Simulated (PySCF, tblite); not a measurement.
# C₅H₉Cl₂FGe: geometry, infrared bands and NMR shifts

Wanted: the infrared bands and NMR shifts of C₅H₉Cl₂FGe (`F[C@@H]1C[CH2][GeH2][C@]1(Cl)CCl`), by calculation.

Computed with tblite 0.8.0 and PySCF 2.14.0, with density-fitted response routines of our own, on a single molecule in the gas phase. Atoms count from 0, in the outputs and in this text.

**1. The molecule as given**

18 atoms, charge 0, multiplicity 1; geometry from: force field or distance geometry start.

Bonds of the start (Å): F0–C1 1.38, C1–C2 1.49, C2–C3 1.55, C3–Ge4 1.96, Ge4–C5 1.96, C5–Cl6 1.76, C5–C7 1.51, C7–Cl8 1.76, C5–C1 1.51, C1–H9 1.13, C2–H10 1.12, C2–H11 1.11, C3–H12 1.09, C3–H13 1.11, Ge4–H14 1.53, Ge4–H15 1.52, C7–H16 1.12, C7–H17 1.11.

**2. Optimising the geometry with GFN2-xTB**

Job settings and geometry (Å):

```
{"job": {"kind": "relax", "xc": "GFN2-xTB", "basis": "xTB"}, "charge": 0, "multiplicity": 1}
F     -0.639900    -1.692500    -0.678400
C     -0.309300    -1.036000     0.491100
C     -1.456700    -0.168300     0.874700
C     -1.769800     0.684200    -0.387300
Ge     0.045300     1.411700    -0.498100
C      0.907300    -0.153600     0.312700
Cl     1.666000     0.220700     1.853600
C      1.942600    -0.748600    -0.618400
Cl     3.283100     0.390300    -0.728400
H     -0.140800    -1.822200     1.289200
H     -1.077800     0.584900     1.609900
H     -2.353300    -0.692100     1.256300
H     -2.537300     1.432400    -0.194000
H     -1.959400     0.011000    -1.248700
H      0.120100     2.639200     0.412300
H      0.486100     1.635800    -1.939300
H      1.500800    -0.974200    -1.623000
H      2.284300    -1.716200    -0.195800
```

Command:

```bash
$ OMP_NUM_THREADS=1 python probes_run.py task.json out
```

One launch serves the whole session: the jobs run in the order shown.

Log:

```text
step      E/eV     max force
  0    -844.60050    2.260
  1    -844.79380    1.034
  2    -844.87038    0.576
  3    -844.91974    0.501
  4    -844.95493    0.469
  5    -844.98138    0.331
  6    -845.00145    0.311
  7    -845.01995    0.297
  8    -845.03712    0.281
  9    -845.05255    0.268
 10    -845.06634    0.259
 11    -845.07986    0.295
 12    -845.09213    0.298
 13    -845.10195    0.247
 14    -845.10949    0.199
 15    -845.11611    0.205
 16    -845.12357    0.249
 17    -845.13239    0.273
 18    -845.14159    0.232
 19    -845.14988    0.249
 20    -845.15697    0.216
 21    -845.16346    0.225
 22    -845.16949    0.170
 23    -845.17475    0.181
 24    -845.17938    0.170
 25    -845.18371    0.151
 26    -845.18763    0.144
 27    -845.19078    0.147
 28    -845.19308    0.129
 29    -845.19499    0.099
 30    -845.19696    0.102
 31    -845.19891    0.113
 32    -845.20062    0.113
 33    -845.20215    0.110
 34    -845.20383    0.098
 35    -845.20582    0.113
 36    -845.20807    0.138
 37    -845.21045    0.126
 38    -845.21285    0.120
 39    -845.21527    0.119
 40    -845.21850    0.129
 41    -845.22324    0.169
 42    -845.22743    0.157
 43    -845.23090    0.126
 44    -845.23390    0.115
 45    -845.23609    0.101
 46    -845.23795    0.103
 47    -845.23963    0.099
 48    -845.24140    0.110
 49    -845.24335    0.112
 50    -845.24547    0.095
 51    -845.24703    0.078
 52    -845.24810    0.074
 53    -845.24919    0.102
 54    -845.25039    0.092
 55    -845.25150    0.069
 56    -845.25236    0.056
 57    -845.25309    0.077
 58    -845.25386    0.082
 59    -845.25469    0.061
 60    -845.25543    0.055
 61    -845.25604    0.059
 62    -845.25658    0.055
 63    -845.25712    0.051
 64    -845.25765    0.045
 65    -845.25807    0.042
 66    -845.25833    0.034
 67    -845.25856    0.030
 68    -845.25881    0.041
 69    -845.25910    0.050
 70    -845.25937    0.041
 71    -845.25956    0.033
 72    -845.25968    0.032
 73    -845.25979    0.029
 74    -845.25995    0.039
 75    -845.26014    0.038
 76    -845.26033    0.033
 77    -845.26049    0.030
 78    -845.26063    0.026
 79    -845.26077    0.028
 80    -845.26089    0.023
 81    -845.26099    0.023
 82    -845.26107    0.017
 83    -845.26114    0.019
 84    -845.26120    0.015
 85    -845.26125    0.016
 86    -845.26128    0.016
 87    -845.26133    0.018
 88    -845.26137    0.016
 89    -845.26140    0.011
 90    -845.26142    0.011
 91    -845.26143    0.008
```

The steps of the relaxation: (not every step is listed)

| step | energy from step 0 (eV) | largest force (eV/Å) |
| --- | --- | --- |
| 0 | 0.0000 | 2.2605 |
| 1 | -0.1933 | 1.0336 |
| 2 | -0.2699 | 0.5762 |
| 3 | -0.3192 | 0.5008 |
| 4 | -0.3544 | 0.4693 |
| 5 | -0.3809 | 0.3313 |
| 6 | -0.4009 | 0.3109 |
| 7 | -0.4194 | 0.2974 |
| 8 | -0.4366 | 0.2814 |
| 15 | -0.5156 | 0.2051 |
| 22 | -0.5690 | 0.1696 |
| 29 | -0.5945 | 0.0991 |
| 36 | -0.6076 | 0.1381 |
| 43 | -0.6304 | 0.1261 |
| 50 | -0.6450 | 0.0954 |
| 57 | -0.6526 | 0.0769 |
| 64 | -0.6572 | 0.0446 |
| 71 | -0.6591 | 0.0335 |
| 78 | -0.6601 | 0.0263 |
| 85 | -0.6608 | 0.0163 |
| 86 | -0.6608 | 0.0163 |
| 87 | -0.6608 | 0.0181 |
| 88 | -0.6609 | 0.0161 |
| 89 | -0.6609 | 0.0107 |
| 90 | -0.6609 | 0.0112 |
| 91 | -0.6609 | 0.0081 |

Distances of close pairs at the start and the end, largest changes first:

| bond | before (Å) | after (Å) | change (Å) |
| --- | --- | --- | --- |
| C1–H9 | 1.133 | 1.096 | -0.037 |
| Ge4–C5 | 1.962 | 1.998 | +0.036 |
| C1–C2 | 1.489 | 1.524 | +0.035 |
| Ge4–H14 | 1.530 | 1.497 | -0.033 |
| C3–Ge4 | 1.959 | 1.991 | +0.032 |
| C7–H16 | 1.120 | 1.090 | -0.030 |
| C2–H10 | 1.119 | 1.090 | -0.029 |
| C5–Cl6 | 1.758 | 1.782 | +0.024 |

The final coordinates are the input of the step that follows.

**3. Infrared spectrum with GFN2-xTB**

Job settings and geometry (Å):

```
{"job": {"kind": "ir", "xc": "GFN2-xTB", "basis": "xTB"}, "charge": 0, "multiplicity": 1}
F     -0.577533    -1.545924    -0.912931
C     -0.326335    -1.089061     0.376235
C     -1.545321    -0.297671     0.834458
C     -1.751052     0.896314    -0.104409
Ge     0.075449     1.406025    -0.710803
C      0.866118    -0.153801     0.255598
Cl     1.306706     0.391078     1.893607
C      2.067221    -0.777974    -0.402914
Cl     3.103979     0.535333    -0.986225
H     -0.132936    -1.973517     0.993901
H     -1.362136     0.038369     1.854616
H     -2.420388    -0.949172     0.838126
H     -2.290823     1.693483     0.401098
H     -2.346487     0.591407    -0.964202
H      0.632699     2.691599    -0.182716
H      0.278650     1.305435    -2.194565
H      1.758059    -1.356052    -1.273972
H      2.655369    -1.399554     0.273440
```

Log:

```text
mode    cm-1     km/mol
  1      68.5      1.77
  2      73.5      1.47
  3     101.0      2.18
  4     132.7      3.00
  5     171.2      7.75
  6     192.3      5.39
  7     259.5      2.01
  8     278.2      0.58
  9     329.4      5.73
 10     381.3     13.87
 11     424.7     19.60
 12     458.1      6.97
 13     504.8      6.40
 14     568.1     19.15
 15     578.2     19.48
 16     614.0    117.15
 17     665.2     72.27
 18     740.1     23.03
 19     745.0     22.43
 20     787.2     40.84
 21     803.0    152.27
 22     888.3     34.63
 23     928.9      3.38
 24     955.5      3.15
 25     991.8     20.20
 26    1047.1     10.38
 27    1079.7     16.29
 28    1121.2      4.20
 29    1136.2     11.25
 30    1141.8     15.58
 31    1169.5      3.65
 32    1239.3      6.01
 33    1244.2     10.47
 34    1261.3     10.07
 35    1272.4     17.78
 36    1312.9      1.03
 37    1424.8     10.22
 38    1450.3      1.73
 39    1470.6     12.34
 40    1977.8    181.88
 41    2054.3    360.85
 42    2924.5     39.73
 43    2972.5      5.82
 44    2983.0     11.47
 45    2983.8      2.23
 46    2992.7     35.44
 47    3005.2     22.12
 48    3013.0     25.53
```

The strongest bands and the atoms that carry them (share of the mass-weighted mode):

| cm⁻¹ | km/mol | atoms |
| --- | --- | --- |
| 614 | 117.2 | H15 37 %, H14 37 % |
| 665 | 72.3 | H15 24 %, C3 13 %, C2 11 % |
| 787 | 40.8 | H12 18 %, C3 17 %, C5 14 % |
| 803 | 152.3 | H14 50 %, H15 47 % |
| 1978 | 181.9 | H15 69 %, H14 30 % |
| 2054 | 360.9 | H14 68 %, H15 30 % |
| 2924 | 39.7 | H9 93 % |
| 2993 | 35.4 | H11 56 %, H13 32 % |

**4. Shielding tensors: PBE0/pcSseg-1**

Settings changed since step 3:

```diff
@@ -1,2 +1,2 @@
-{"job": {"kind": "ir", "xc": "GFN2-xTB", "basis": "xTB"}, "charge": 0, "multiplicity": 1}
+{"job": {"kind": "nmr", "xc": "PBE0", "basis": "pcSseg-1"}, "charge": 0, "multiplicity": 1}
 F     -0.577533    -1.545924    -0.912931
```

Method: GIAO PBE0/pcSseg-1 NMR shielding, non-relativistic, gas phase.

Log:

```text
coarse grid: 73496 points
cycle   1  E = -3291.9134444637  dE =  4.712e-01  |g| = 9.911e-01  |ddm| = 4.065e+00
cycle   2  E = -3291.8493077988  dE =  6.414e-02  |g| = 1.126e+00  |ddm| = 1.352e+00
cycle   3  E = -3292.0058437370  dE = -1.565e-01  |g| = 1.629e-01  |ddm| = 9.212e-01
cycle   4  E = -3292.0101923613  dE = -4.349e-03  |g| = 7.002e-02  |ddm| = 1.934e-01
cycle   5  E = -3292.0109972303  dE = -8.049e-04  |g| = 1.024e-02  |ddm| = 6.619e-02
cycle   6  E = -3292.0110202143  dE = -2.298e-05  |g| = 3.691e-03  |ddm| = 1.483e-02
cycle   7  E = -3292.0110229349  dE = -2.721e-06  |g| = 9.707e-04  |ddm| = 4.407e-03
final grid: 152528 points
cycle   8  E = -3292.0109634798  dE =  3.130e-08  |g| = 1.305e-03  |ddm| = 3.331e-03
cycle   9  E = -3292.0109630626  dE =  4.172e-07  |g| = 1.916e-03  |ddm| = 3.297e-03
cycle  10  E = -3292.0109638208  dE = -7.582e-07  |g| = 1.522e-04  |ddm| = 2.032e-03
cycle  11  E = -3292.0109638258  dE = -5.026e-09  |g| = 3.232e-05  |ddm| = 1.870e-04
cycle  12  E = -3292.0109638260  dE = -1.728e-10  |g| = 6.390e-06  |ddm| = 3.103e-05
converged SCF energy = -3292.0109638260

GIAO shielding tensors (ppm)
atom      isotropic    diamagn.    paramagn.     s11        s22        s33       span
  0 F      375.386     476.254    -100.868    337.882    368.516    419.759     81.878
  1 C       86.245     241.945    -155.701     60.149     73.202    125.383     65.234
  2 C      151.503     247.500     -95.997    127.166    155.561    171.781     44.615
  3 C      181.844     248.093     -66.248    165.347    184.295    195.890     30.544
  4 Ge    1406.456    2753.318   -1346.862   1312.171   1395.456   1511.740    199.570
  5 C      112.499     250.665    -138.166    103.975    108.292    125.232     21.257
  6 Cl     762.851    1148.011    -385.160    577.633    675.596   1035.323    457.690
  7 C      130.372     242.436    -112.064    105.417    135.965    149.733     44.317
  8 Cl     803.727    1146.145    -342.418    505.617    842.874   1062.690    557.073
  9 H       27.024      30.218      -3.194     24.109     26.533     30.429      6.320
 10 H       29.221      29.924      -0.703     23.946     28.977     34.739     10.793
 11 H       29.262      28.722       0.541     23.394     26.985     37.408     14.014
 12 H       30.603      28.388       2.215     25.291     26.988     39.530     14.238
 13 H       30.464      29.063       1.401     25.346     26.766     39.279     13.933
 14 H       27.192      28.577      -1.385     20.499     22.834     38.243     17.744
 15 H       26.806      28.437      -1.631     19.770     22.502     38.145     18.375
 16 H       27.303      28.323      -1.020     21.206     28.503     32.200     10.994
 17 H       27.890      28.612      -0.723     22.195     27.403     34.071     11.875
```

Wall time 2.9 min (1 thread of Intel Xeon at 2.50GHz, shared host); peak memory 1.1 GiB.

Shifts follow as δ = σ(reference) − σ, with reference shieldings (ppm) from runs at the same level and on the same kind of geometry: 1H TMS 31.72, 13C TMS 186.9, 19F CFCl3 170.9, 73Ge GeMe4 1331, 35Cl HCl 950. The references are single molecules in the gas phase, so shifts against H2O, NH3, PH3, H3PO4 or CFCl3 are not on the usual liquid scales and can be off by tens of ppm.

| atoms | environment | σ (ppm) | δ (ppm) |
| --- | --- | --- | --- |
| C1 | sp3 CH bonded to F | 86.2 | 100.7 |
| C5 | fully substituted sp3 carbon bonded to Cl and Ge | 112.5 | 74.4 |
| C7 | sp3 CH2 bonded to Cl | 130.4 | 56.6 |
| C2 | sp3 CH2 in a ring | 151.5 | 35.4 |
| C3 | sp3 CH2 bonded to Ge | 181.8 | 5.1 |
| H15 | hydrogen on a germanium bonded to 2 C, in a 5-membered ring | 26.81 | 4.91 |
| H9 | hydrogen on an sp3 CH bonded to F | 27.02 | 4.69 |
| H14 | hydrogen on a germanium bonded to 2 C, in a 5-membered ring | 27.19 | 4.52 |
| H16 | hydrogen on an sp3 CH2 bonded to Cl | 27.30 | 4.41 |
| H17 | hydrogen on an sp3 CH2 bonded to Cl | 27.89 | 3.83 |
| H10 | hydrogen on an sp3 CH2 in a ring | 29.22 | 2.50 |
| H11 | hydrogen on an sp3 CH2 in a ring | 29.26 | 2.45 |
| H13 | hydrogen on an sp3 CH2 bonded to Ge | 30.46 | 1.25 |
| H12 | hydrogen on an sp3 CH2 bonded to Ge | 30.60 | 1.11 |
| F0 | fluorine on an sp3 carbon | 375.4 | -204.4 |
| Ge4 | germanium bonded to 2 C, 2 H, in a 5-membered ring | 1406 | -75 |
| Cl6 | chlorine bonded to C | 763 | 187 |
| Cl8 | chlorine bonded to C | 804 | 146 |

Charges from the same density, by scheme (e):

| atoms | Mulliken | IAO | Hirshfeld | ESP fit |
| --- | --- | --- | --- | --- |
| F0 | -0.33 | -0.33 | -0.09 | -0.19 |
| C1 | 0.28 | 0.17 | 0.05 | 0.08 |
| C2 | -0.16 | -0.27 | -0.09 | -0.13 |
| C3 | -0.46 | -0.51 | -0.16 | -0.28 |
| Ge4 | 0.54 | 0.61 | 0.30 | 0.33 |
| C5 | -0.77 | -0.20 | -0.05 | -0.01 |
| Cl6 | -0.04 | -0.09 | -0.03 | -0.10 |
| C7 | 0.00 | -0.24 | -0.05 | -0.49 |
| Cl8 | -0.14 | -0.09 | -0.04 | -0.08 |

Mayer bond orders: F0–C1 0.84, C1–C2 1.03, C2–C3 0.99, C3–Ge4 0.96, Ge4–C5 0.71, C5–Cl6 1.05, C5–C7 0.97, C7–Cl8 0.98, C5–C1 0.90.

Ring of atoms C1, C2, C3, Ge4, C5: NICS(0) -4.7, NICS(1) -4.1, NICS(1)zz -2.8 ppm (means of both faces).

Orbitals, density, ELF and potential are computed afterwards from the orbital file.

Frontier orbitals at PBE0/pcSseg-1, with the share of their density that lies nearest to each atom:

| orbital | energy (eV) | lies on |
| --- | --- | --- |
| HOMO | -7.85 | Cl6 29 %; C5 20 %; Ge4 12 % |
| LUMO | 0.13 | Cl6 21 %; C5 18 %; Cl8 13 % |

ELF in a plane through or near 8 of the atoms.

Ten even steps from '0' (0.00) to '9' (1.00):
```
0000000000000000000000000000
0000000000000000000000000000
0000000000000000000000000000
0000000000002331000000000000
0000000000059998000000000000
0000000100079999102662000000
0000159960029997238998100000
0000389993126215859998100000
0000159985558617823872000000
0000003542934753578510000000
0025666875668731563542000000
0157973172165112853788310000
0147957284021663686898410000
0025777884021663353465100000
0001235651023222210000000000
0000001210012332100000000000
0000000000000110000000000000
0000000000000000000000000000
0000000000000000000000000000
0000000000000000000000000000
```
The map spans 11.3 Å across and 10.2 Å up, centred on the molecule. Atoms in the plane (x, y in Å): C1 (0.2, 1.2), C2 (1.6, 0.8), C3 (1.8, -0.7), Ge4 (0.1, -1.6), C7 (-2.2, 0.3), Cl8 (-3.1, -1.2), H9 (-0.1, 2.2), H11 (2.3, 1.4).

log10 of the density (e/Å³) in the same plane.

Ten even steps from '0' (-4.0) to '9' (1.8):
```
0000000000000000000000000000
0000000000000000000000000000
0000000000001111000000000000
0000000000123332211100000000
0000001111234554332221100000
0000122332345665444433210000
0001234544456776556654320000
0012345665556777677764321000
0012446776667777787654321000
0123456797777666677654321000
1234566776667665677654331000
1345678765566776678765432000
1345679875557997666665431000
1234567765457997655544321000
0123445554455665544332210000
0012334433345554433221000000
0000112222233333322100000000
0000000001122222210000000000
0000000000011111100000000000
0000000000000000000000000000
```
The map spans 11.3 Å across and 10.2 Å up, centred on the molecule. Atoms in the plane (x, y in Å): C1 (0.2, 1.2), C2 (1.6, 0.8), C3 (1.8, -0.7), Ge4 (0.1, -1.6), C7 (-2.2, 0.3), Cl8 (-3.1, -1.2), H9 (-0.1, 2.2), H11 (2.3, 1.4).

On the surface of density 0.002 e/bohr³ the electrostatic potential runs from -0.80 V near Cl8 to 1.09 V near H9.

**5. Results**

| quantity | value |
| --- | --- |
| strongest single infrared mode (GFN2-xTB) | 2054 cm⁻¹, 361 km/mol |
| zero-point energy (GFN2-xTB) | 78.5 kcal/mol |
| 13C shifts against TMS (PBE0/pcSseg-1) | 100.7, 74.4, 56.6, 35.4, 5.1 ppm |
| 1H shifts against TMS (PBE0/pcSseg-1) | 4.91, 4.69, 4.52, 4.41, 3.83, 2.50, 2.45, 1.25, 1.11 ppm |
| 19F shifts against CFCl3 (PBE0/pcSseg-1) | -204.4 ppm |
| 73Ge shifts against GeMe4 (PBE0/pcSseg-1) | -75 ppm |
| 35Cl shifts against HCl (PBE0/pcSseg-1) | 187, 146 ppm |
| surface potential, least and greatest | -0.80 V and 1.09 V |

In words: The optimisation took 91 steps and gained 0.661 eV; among the close pairs (by a distance rule), C1–H9 changed most, from 1.133 to 1.096 Å. No mode is imaginary among the 48: a minimum at this level. The strongest single mode, at 2054 cm⁻¹, moves mainly H14. GFN2-xTB is a fitted tight-binding method: band positions and strengths are rough. Its intensities can rank the bands wrongly. The most deshielded carbon is C1 (sp3 CH bonded to F), at 100.7 ppm: deshielded by the electronegative neighbour. At PBE0/pcSseg-1: Shielding is most anisotropic at Cl8 (span 557 ppm, paramagnetic term -342 ppm). Spin-orbit coupling is left out, which matters for shieldings and couplings at and beside the heavy atoms.
